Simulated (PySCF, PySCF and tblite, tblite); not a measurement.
**2-amino-6-fluorobenzonitrile (C₇H₅FN₂): a path driven as rotation about a bond, and NMR exchange**

How fast is rotation about a bond in 2-amino-6-fluorobenzonitrile (C₇H₅FN₂) (`N#Cc1c(N)cccc1F`), and when do the exchanging lines merge?

Programs: PySCF 2.14.0 with density-fitted response routines of our own, and tblite 0.8.0. All values are computed, except where a source is named. Atoms count from 0 throughout.

## 1. The molecule as given

15 atoms, charge 0, multiplicity 1; geometry from: force field or distance geometry start.

Bonds of the start (Å): C1–C2 1.43, C2–C3 1.39, C2–C8 1.40, C3–C5 1.41, C3–N4 1.40, C5–C6 1.39, C5–H12 1.09, C6–C7 1.39, C6–H13 1.09, C7–C8 1.39, C7–H14 1.10, C8–F9 1.35, N0–C1 1.16, N4–H10 1.01, N4–H11 1.02.

## 2. GFN2-xTB relaxation, start minimum

Job settings and geometry (Å):

```
{"job": {"xc": "GFN2-xTB", "basis": "xTB", "kind": "relax"}, "charge": 0, "multiplicity": 1}
N      1.719600     2.766500    -1.305400
C      1.021200     1.932100    -0.900200
C      0.232900     0.867500    -0.351800
C      0.782200    -0.365700    -0.017500
N      2.113900    -0.715500    -0.291000
C     -0.083700    -1.387100     0.439500
C     -1.441800    -1.144600     0.631500
C     -1.967400     0.108000     0.346000
C     -1.135300     1.095800    -0.156300
F     -1.683800     2.289700    -0.450600
H      2.482900    -1.489100     0.244600
H      2.766800     0.060300    -0.349100
H      0.306000    -2.380500     0.656900
H     -2.083300    -1.944000     0.998300
H     -3.034500     0.314700     0.483300
```

On the command line:

```console
OMP_NUM_THREADS=1 python ens_run.py task.json out
```

The driver reads the study from task.json and runs its stages one after another.

Log:

```text
step      E/eV     max force
  0    -763.63112    1.894
  1    -763.64355    4.355
  2    -763.68510    1.844
  3    -763.72036    0.669
  4    -763.73217    0.338
  5    -763.74270    0.408
  6    -763.74805    0.183
  7    -763.75087    0.136
  8    -763.75373    0.169
  9    -763.75579    0.165
 10    -763.75687    0.117
 11    -763.75770    0.116
 12    -763.75877    0.119
 13    -763.75989    0.144
 14    -763.76086    0.107
 15    -763.76171    0.070
 16    -763.76261    0.086
 17    -763.76359    0.119
 18    -763.76438    0.085
 19    -763.76486    0.051
 20    -763.76517    0.044
 21    -763.76543    0.062
 22    -763.76570    0.054
 23    -763.76597    0.038
 24    -763.76618    0.037
 25    -763.76638    0.052
 26    -763.76658    0.049
 27    -763.76675    0.037
 28    -763.76687    0.032
 29    -763.76697    0.034
 30    -763.76705    0.025
 31    -763.76712    0.018
 32    -763.76717    0.016
 33    -763.76720    0.018
 34    -763.76724    0.018
 35    -763.76729    0.021
 36    -763.76735    0.019
 37    -763.76740    0.017
 38    -763.76744    0.015
 39    -763.76746    0.012
 40    -763.76748    0.009
 41    -763.76750    0.012
 42    -763.76752    0.011
 43    -763.76754    0.012
 44    -763.76757    0.012
 45    -763.76759    0.013
 46    -763.76761    0.010
 47    -763.76762    0.010
 48    -763.76764    0.011
 49    -763.76766    0.010
 50    -763.76767    0.009
 51    -763.76768    0.005
 52    -763.76768    0.005
 53    -763.76768    0.004
 54    -763.76769    0.004
 55    -763.76769    0.002
```

Gain 0.137 eV; displacement 0.07 Å root mean square.

## 3. Relaxed scan, rotation

Job settings and geometry (Å):

```
{"job": {"xc": "GFN2-xTB", "basis": "xTB", "coordinate": [["t", [2, 3, 4, 10], 0.25], ["t", [2, 3, 4, 11], 0.25], ["t", [5, 3, 4, 10], 0.25], ["t", [5, 3, 4, 11], 0.25]], "kind": "drive"}, "charge": 0, "multiplicity": 1}
N      1.787331     2.688471    -1.214794
C      1.059733     1.886818    -0.833887
C      0.217486     0.866940    -0.348867
C      0.765066    -0.394205    -0.025989
N      2.084194    -0.643184    -0.239420
C     -0.088886    -1.384152     0.470704
C     -1.435026    -1.140430     0.636829
C     -1.984379     0.095142     0.318668
C     -1.150597     1.078101    -0.168090
F     -1.665480     2.281757    -0.476280
H      2.493361    -1.477113     0.141256
H      2.696292     0.120715    -0.469837
H      0.325366    -2.348885     0.722120
H     -2.074208    -1.920204     1.021173
H     -3.034668     0.298220     0.444501
```

Log:

```text
point  coordinate     E/eV
  0     13.400     -763.73390
  1     27.900     -763.63940
  2     42.800     -763.51143
  3     58.000     -763.38109
  4     73.300     -763.28202
  5     88.900     -763.24167
  6    104.500     -763.27236
  7    120.000     -763.36561
  8    135.200     -763.49332
  9    150.000     -763.62294
 10    164.600     -763.72334
 11    179.100     -763.76585
```

The highest point is number 5, 11.4 kcal/mol above the first.

## 4. Nudged elastic band, leg 1

The job, as its differences from that of step 3:

```diff
@@ -1,2 +1,2 @@
-{"job": {"xc": "GFN2-xTB", "basis": "xTB", "coordinate": [["t", [2, 3, 4, 10], 0.25], ["t", [2, 3, 4, 11], 0.25], ["t", [5, 3, 4, 10], 0.25], ["t", [5, 3, 4, 11], 0.25]], "kind": "drive"}, "charge": 0, "multiplicity": 1}
+{"job": {"xc": "GFN2-xTB", "basis": "xTB", "kind": "neb"}, "charge": 0, "multiplicity": 1}
 N      1.787331     2.688471    -1.214794
```

Log:

```text
image   E - E0 / eV
  0       0.0000
  1       0.1370
  2       0.3915
  3       0.5260
  4       0.3663
  5       0.1117
  6      -0.0000
```

The highest point is number 3, 12.1 kcal/mol above the first.

## 5. Saddle search, leg 1

Job settings and geometry (Å):

```
{"job": {"xc": "GFN2-xTB", "basis": "xTB", "kind": "saddle"}, "charge": 0, "multiplicity": 1}
N      1.655386     2.753769    -1.401730
C      1.013317     1.917046    -0.956148
C      0.204423     0.895281    -0.404568
C      0.782510    -0.321225    -0.014093
N      2.181796    -0.473592    -0.208065
C     -0.025066    -1.309410     0.537442
C     -1.383418    -1.103932     0.704528
C     -1.965787     0.092410     0.320333
C     -1.168310     1.076469    -0.230032
F     -1.732770     2.235466    -0.606000
H      2.381333    -1.243244    -0.838864
H      2.652998    -0.666709     0.669640
H      0.420752    -2.245568     0.843213
H     -1.995662    -1.879419     1.138801
H     -3.021502     0.272658     0.445541
```

Log:

```text
step      E/eV     max force
  0    -763.24172   0.0239
  1    -763.24185   0.0137
  2    -763.24185   0.0000
lowest wavenumbers (cm-1): -398.5 92.8 123.7 208.8 221.2 277.8
```

Point group Cs; 1 imaginary mode, 398i cm⁻¹, carried by H10, H11. Steps downhill from it reached both ends.

## 6. Saddle search, other pyramid

Job settings and geometry (Å):

```
{"job": {"xc": "GFN2-xTB", "basis": "xTB", "kind": "saddle"}, "charge": 0, "multiplicity": 1}
N      1.639427     2.757661    -1.417704
C      1.008651     1.917890    -0.961891
C      0.207612     0.894898    -0.400604
C      0.784798    -0.322989    -0.013033
N      2.184144    -0.477168    -0.207092
C     -0.025761    -1.310672     0.535655
C     -1.384279    -1.104506     0.701184
C     -1.964781     0.094262     0.321995
C     -1.164628     1.078554    -0.223433
F     -1.724712     2.242098    -0.592109
H      2.703473     0.225830     0.308824
H      2.429200    -0.380550    -1.187242
H      0.417827    -2.250000     0.834855
H     -1.997701    -1.882565     1.128828
H     -3.020768     0.274739     0.442477
```

Log:

```text
step      E/eV     max force
  0    -763.26449   0.6876
  1    -763.31216   0.4086
  2    -763.31230   0.2588
  3    -763.31294   0.0205
  4    -763.31296   0.0147
  5    -763.31296   0.0033
lowest wavenumbers (cm-1): -379.0 94.2 120.2 208.1 220.6 278.8
```

Point group Cs; 1 imaginary mode, 379i cm⁻¹, carried by H10, H11. Steps downhill from it reached both ends.

## 7. Shieldings, start: BP86/pcSseg-1

Job settings and geometry (Å):

```
{"job": {"kind": "nmr", "xc": "BP86", "basis": "pcSseg-1", "pop": false}, "charge": 0, "multiplicity": 1}
N      1.787331     2.688471    -1.214794
C      1.059733     1.886818    -0.833887
C      0.217486     0.866940    -0.348867
C      0.765066    -0.394205    -0.025989
N      2.084194    -0.643184    -0.239420
C     -0.088886    -1.384152     0.470704
C     -1.435026    -1.140430     0.636829
C     -1.984379     0.095142     0.318668
C     -1.150597     1.078101    -0.168090
F     -1.665480     2.281757    -0.476280
H      2.493361    -1.477113     0.141256
H      2.696292     0.120715    -0.469837
H      0.325366    -2.348885     0.722120
H     -2.074208    -1.920204     1.021173
H     -3.034668     0.298220     0.444501
```

Log:

```text
coarse grid: 13912 points
cycle   1  E = -478.8459383956  dE =  1.635e+00  |g| = 7.263e-01  |ddm| = 4.270e+00
cycle   2  E = -478.4414123566  dE =  4.045e-01  |g| = 1.521e+00  |ddm| = 2.420e+00
cycle   3  E = -478.9037007027  dE = -4.623e-01  |g| = 5.012e-01  |ddm| = 1.866e+00
cycle   4  E = -478.9611961800  dE = -5.750e-02  |g| = 8.780e-02  |ddm| = 4.746e-01
cycle   5  E = -478.9621630088  dE = -9.668e-04  |g| = 5.292e-02  |ddm| = 1.273e-01
cycle   6  E = -478.9628558420  dE = -6.928e-04  |g| = 1.523e-02  |ddm| = 6.558e-02
cycle   7  E = -478.9629101270  dE = -5.429e-05  |g| = 5.131e-03  |ddm| = 1.932e-02
cycle   8  E = -478.9629164430  dE = -6.316e-06  |g| = 1.551e-03  |ddm| = 7.371e-03
final grid: 138904 points
cycle   9  E = -479.0466776001  dE = -4.780e-05  |g| = 7.367e-03  |ddm| = 5.872e-02
cycle  10  E = -479.0466381431  dE =  3.946e-05  |g| = 1.484e-02  |ddm| = 2.093e-02
cycle  11  E = -479.0466872984  dE = -4.916e-05  |g| = 3.333e-03  |ddm| = 1.635e-02
cycle  12  E = -479.0466901244  dE = -2.826e-06  |g| = 9.198e-04  |ddm| = 3.932e-03
cycle  13  E = -479.0466903281  dE = -2.037e-07  |g| = 2.989e-04  |ddm| = 1.118e-03
cycle  14  E = -479.0466903695  dE = -4.140e-08  |g| = 1.575e-04  |ddm| = 3.698e-04
cycle  15  E = -479.0466903490  dE =  2.049e-08  |g| = 2.660e-05  |ddm| = 1.624e-04
cycle  16  E = -479.0466903491  dE = -1.641e-10  |g| = 7.761e-06  |ddm| = 3.470e-05
converged SCF energy = -479.0466903491

GIAO shielding tensors (ppm)
atom      isotropic    diamagn.    paramagn.     s11        s22        s33       span
  0 N      -63.890     342.650    -406.540   -234.037   -163.069    205.436    439.473
  1 C       65.998     256.793    -190.794    -42.767    -41.605    282.366    325.133
  2 C       97.243     263.050    -165.807     49.601     95.205    146.924     97.322
  3 C       29.592     248.956    -219.363    -48.245     -7.235    144.257    192.502
  4 N      175.261     317.549    -142.288    129.716    168.020    228.047     98.331
  5 C       72.943     254.593    -181.650     -7.962     66.802    159.989    167.951
  6 C       46.424     254.018    -207.594    -57.698     28.235    168.736    226.434
  7 C       75.201     258.556    -183.356      0.218     62.835    162.549    162.331
  8 C        7.032     244.021    -236.989    -69.522     14.752     75.866    145.388
  9 F      256.244     472.385    -216.141    168.549    246.337    353.846    185.297
 10 H       27.584      31.118      -3.535     21.377     26.063     35.311     13.934
 11 H       26.934      32.620      -5.686     19.830     27.887     33.084     13.255
 12 H       25.407      31.674      -6.267     21.982     25.625     28.614      6.632
 13 H       24.508      29.854      -5.346     21.898     24.987     26.639      4.741
 14 H       25.301      29.670      -4.369     22.368     25.881     27.653      5.285
```

Run time: 2.3 min. Hardware: 1 thread of Intel Xeon at 2.50GHz, shared host; peak memory 0.69 GiB.

Key values: HOMO -5.74 eV, LUMO -2.30 eV; dipole 5.22 D.

## 8. Shieldings: BP86/pcSseg-1

Job settings and geometry (Å):

```
{"job": {"kind": "nmr", "xc": "BP86", "basis": "pcSseg-1", "pop": false}, "charge": 0, "multiplicity": 1}
N      1.668586     2.747936    -1.419129
C      0.973436     1.954722    -0.970355
C      0.178234     0.930509    -0.409657
C      0.782050    -0.284073    -0.028317
N      2.172406    -0.528394    -0.184238
C     -0.008114    -1.282353     0.520957
C     -1.369429    -1.096443     0.695214
C     -1.973374     0.093325     0.323946
C     -1.194174     1.093069    -0.223910
F     -1.772514     2.250531    -0.586783
H      2.719755     0.157418     0.328806
H      2.446921    -0.445456    -1.159381
H      0.468000    -2.205801     0.807769
H     -1.968027    -1.884839     1.124342
H     -3.031254     0.257331     0.451445
```

Log:

```text
coarse grid: 13912 points
cycle   1  E = -478.8299519313  dE =  1.588e+00  |g| = 7.432e-01  |ddm| = 4.207e+00
cycle   2  E = -478.3635358685  dE =  4.664e-01  |g| = 1.617e+00  |ddm| = 2.714e+00
cycle   3  E = -478.8935718160  dE = -5.300e-01  |g| = 4.902e-01  |ddm| = 2.032e+00
cycle   4  E = -478.9476001483  dE = -5.403e-02  |g| = 1.031e-01  |ddm| = 4.734e-01
cycle   5  E = -478.9490863832  dE = -1.486e-03  |g| = 5.618e-02  |ddm| = 1.434e-01
cycle   6  E = -478.9498693775  dE = -7.830e-04  |g| = 1.747e-02  |ddm| = 7.107e-02
cycle   7  E = -478.9499405674  dE = -7.119e-05  |g| = 5.624e-03  |ddm| = 2.213e-02
cycle   8  E = -478.9499481695  dE = -7.602e-06  |g| = 1.564e-03  |ddm| = 8.285e-03
final grid: 138904 points
cycle   9  E = -479.0333064606  dE = -5.004e-05  |g| = 6.859e-03  |ddm| = 6.358e-02
cycle  10  E = -479.0332763146  dE =  3.015e-05  |g| = 1.325e-02  |ddm| = 2.133e-02
cycle  11  E = -479.0333158310  dE = -3.952e-05  |g| = 2.556e-03  |ddm| = 1.565e-02
cycle  12  E = -479.0333174039  dE = -1.573e-06  |g| = 7.672e-04  |ddm| = 3.150e-03
cycle  13  E = -479.0333175124  dE = -1.085e-07  |g| = 3.584e-04  |ddm| = 9.431e-04
cycle  14  E = -479.0333175337  dE = -2.129e-08  |g| = 1.456e-04  |ddm| = 3.757e-04
cycle  15  E = -479.0333175386  dE = -4.924e-09  |g| = 2.751e-05  |ddm| = 1.561e-04
cycle  16  E = -479.0333175388  dE = -1.563e-10  |g| = 8.785e-06  |ddm| = 3.651e-05
converged SCF energy = -479.0333175388

GIAO shielding tensors (ppm)
atom      isotropic    diamagn.    paramagn.     s11        s22        s33       span
  0 N      -67.643     342.529    -410.172   -228.364   -183.642    209.076    437.439
  1 C       66.086     257.253    -191.167    -44.320    -40.432    283.009    327.330
  2 C       74.994     263.706    -188.713      9.591     76.345    139.045    129.454
  3 C       25.027     249.101    -224.073    -70.513     11.185    134.411    204.923
  4 N      205.410     314.675    -109.265    168.104    218.167    229.959     61.854
  5 C       49.048     250.251    -201.202    -45.924     39.297    153.772    199.696
  6 C       46.368     255.155    -208.786    -58.015     26.516    170.604    228.619
  7 C       64.055     258.556    -194.501    -18.247     46.593    163.819    182.066
  8 C        8.380     245.785    -237.405    -67.307     14.689     77.758    145.065
  9 F      254.188     472.470    -218.283    167.802    245.504    349.256    181.454
 10 H       29.008      30.732      -1.725     23.620     26.019     37.384     13.765
 11 H       29.008      30.732      -1.724     23.620     26.019     37.384     13.765
 12 H       24.044      30.908      -6.864     20.935     23.414     27.784      6.849
 13 H       24.127      30.031      -5.904     21.141     24.592     26.647      5.506
 14 H       24.533      29.561      -5.028     21.371     24.820     27.409      6.038
```

It took 2.1 min on 1 thread of Intel Xeon at 2.50GHz, shared host; peak memory 0.7 GiB.

In short: HOMO -6.54 eV, LUMO -2.74 eV; dipole 3.86 D.

## 9. Single-point energy, saddle of leg 1: BP86/pcSseg-1

Job settings and geometry (Å):

```
{"job": {"kind": "sp", "xc": "BP86", "basis": "pcSseg-1", "pop": false}, "charge": 0, "multiplicity": 1}
N      1.639427     2.757661    -1.417704
C      1.008651     1.917890    -0.961891
C      0.207612     0.894898    -0.400604
C      0.784798    -0.322989    -0.013033
N      2.184144    -0.477168    -0.207092
C     -0.025761    -1.310672     0.535655
C     -1.384279    -1.104506     0.701184
C     -1.964781     0.094262     0.321995
C     -1.164628     1.078554    -0.223433
F     -1.724712     2.242098    -0.592109
H      2.382940    -1.259289    -0.822597
H      2.657232    -0.652911     0.673468
H      0.417827    -2.250000     0.834855
H     -1.997701    -1.882565     1.128828
H     -3.020768     0.274739     0.442477
```

Log:

```text
coarse grid: 13912 points
cycle   1  E = -478.8270923953  dE =  1.592e+00  |g| = 7.389e-01  |ddm| = 4.217e+00
cycle   2  E = -478.3953807358  dE =  4.317e-01  |g| = 1.568e+00  |ddm| = 2.792e+00
cycle   3  E = -478.8858287011  dE = -4.904e-01  |g| = 5.140e-01  |ddm| = 2.034e+00
cycle   4  E = -478.9451307852  dE = -5.930e-02  |g| = 9.412e-02  |ddm| = 4.976e-01
cycle   5  E = -478.9463624947  dE = -1.232e-03  |g| = 5.101e-02  |ddm| = 1.226e-01
cycle   6  E = -478.9469587195  dE = -5.962e-04  |g| = 1.684e-02  |ddm| = 6.399e-02
cycle   7  E = -478.9470275201  dE = -6.880e-05  |g| = 5.824e-03  |ddm| = 2.210e-02
cycle   8  E = -478.9470350159  dE = -7.496e-06  |g| = 1.470e-03  |ddm| = 8.595e-03
final grid: 138904 points
cycle   9  E = -479.0300813799  dE = -4.864e-05  |g| = 6.575e-03  |ddm| = 5.828e-02
cycle  10  E = -479.0300567522  dE =  2.463e-05  |g| = 1.222e-02  |ddm| = 2.028e-02
cycle  11  E = -479.0300901076  dE = -3.336e-05  |g| = 2.477e-03  |ddm| = 1.483e-02
cycle  12  E = -479.0300916160  dE = -1.508e-06  |g| = 7.331e-04  |ddm| = 3.182e-03
cycle  13  E = -479.0300916582  dE = -4.220e-08  |g| = 3.578e-04  |ddm| = 9.132e-04
cycle  14  E = -479.0300917071  dE = -4.891e-08  |g| = 1.339e-04  |ddm| = 3.659e-04
cycle  15  E = -479.0300917112  dE = -4.135e-09  |g| = 2.625e-05  |ddm| = 1.426e-04
cycle  16  E = -479.0300917114  dE = -1.523e-10  |g| = 8.919e-06  |ddm| = 3.438e-05
converged SCF energy = -479.0300917114
```

Wall time 89 s (1 thread of Intel Xeon at 2.50GHz, shared host); peak memory 0.53 GiB.

This run: HOMO -6.47 eV, LUMO -2.56 eV; dipole 6.28 D.

## 10. Kinetics and line shapes

Job settings and geometry (Å):

```
{"job": {"smiles": "N#Cc1c(N)cccc1F", "charge": 0, "mult": 1, "motion": "rotation", "what": "aryl amine", "atoms": [3, 4], "drives": [{"terms": [["t", [2, 3, 4, 10], 0.25], ["t", [2, 3, 4, 11], 0.25], ["t", [5, 3, 4, 10], 0.25], ["t", [5, 3, 4, 11], 0.25]], "by": 180, "n": 12}], "flip": [3, 4], "study": "path", "level": {"kind": "nmr", "xc": "BP86", "basis": "pcSseg-1"}, "fields": [200, 600, 800], "first": 5, "seed": 741, "kind": "path"}, "charge": 0, "multiplicity": 1}
N      1.787331     2.688471    -1.214794
C      1.059733     1.886818    -0.833887
C      0.217486     0.866940    -0.348867
C      0.765066    -0.394205    -0.025989
N      2.084194    -0.643184    -0.239420
C     -0.088886    -1.384152     0.470704
C     -1.435026    -1.140430     0.636829
C     -1.984379     0.095142     0.318668
C     -1.150597     1.078101    -0.168090
F     -1.665480     2.281757    -0.476280
H      2.493361    -1.477113     0.141256
H      2.696292     0.120715    -0.469837
H      0.325366    -2.348885     0.722120
H     -2.074208    -1.920204     1.021173
H     -3.034668     0.298220     0.444501
```

Log:

```text
stationary points (kcal/mol above the start)
  n  kind          group   xTB      DFT    lowest mode
  0  minimum      C1       0.00     0.00      92.5
  1  saddle       Cs      12.13    10.53    -398.5
  2  saddle       Cs      10.49     8.33    -379.0
  3  minimum      C1      -0.00     0.00      92.5

GFN2-xTB energies: T/K, barrier G, reaction G (kcal/mol), k forward, k back (1/s)
 150.00    10.27    -0.00    0.00347    0.00343
 200.00    10.30    -0.00       23.5       23.2
 250.00    10.36    -0.00   4.72e+03   4.68e+03
 298.15    10.45    -0.00   1.46e+05   1.45e+05
 350.00    10.56    -0.01   2.05e+06   2.04e+06
 400.00    10.68    -0.01   1.38e+07   1.37e+07
 500.00    10.98    -0.01   1.99e+08   1.97e+08

BP86/pcSseg-1 + D3(BJ) energies: T/K, barrier G, reaction G (kcal/mol), k forward, k back (1/s)
 150.00     8.10    -0.00       4.86       4.81
 200.00     8.14    -0.00   5.32e+03   5.27e+03
 250.00     8.20    -0.00   3.56e+05   3.53e+05
 298.15     8.29    -0.00   5.39e+06   5.34e+06
 350.00     8.40    -0.01   4.36e+07   4.32e+07
 400.00     8.52    -0.01   1.96e+08   1.95e+08
 500.00     8.82    -0.01   1.62e+09   1.61e+09
```

Barriers by level (kcal/mol; entropies in cal/(mol K)). Zero-point and thermal terms come from xTB in every row. ΔG‡ leaves symmetry out; the rate counts one path and all 2 saddles; effective ΔG‡, where given, is the barrier that would give that rate by Eyring's equation alone:

| level | ΔE‡ | with zero-point | ΔH‡ | ΔS‡ | ΔG‡ (298 K) | ΔE of reaction | k at 298 K (1/s) | effective ΔG‡ |
| --- | --- | --- | --- | --- | --- | --- | --- | --- |
| GFN2-xTB | 10.49 | 10.25 | 9.88 | -1.9 | 10.45 | 0.00 | 1.5e+05 | 10.41 |
| BP86/pcSseg-1 + D3(BJ) | 8.33 | 8.09 | 7.72 | -1.9 | 8.29 | 0.00 | 5.4e+06 | 8.27 |

Sites that the driver pairs across this motion, and where their lines would merge (no couplings; faster rotations or exchange between molecules can average them sooner):

| nucleus | sites: shielding (ppm) | proton frequency (MHz) | spread (Hz) | coalescence (K) | lines at 298 K |
| --- | --- | --- | --- | --- | --- |
| 1H | H10: 27.58; H11: 26.93 | 200 | 130 | 176 | 1 |
| 1H | H10: 27.58; H11: 26.93 | 600 | 390 | 184 | 1 |
| 1H | H10: 27.58; H11: 26.93 | 800 | 520 | 186 | 1 |

(Continued in part 2 of 2.)
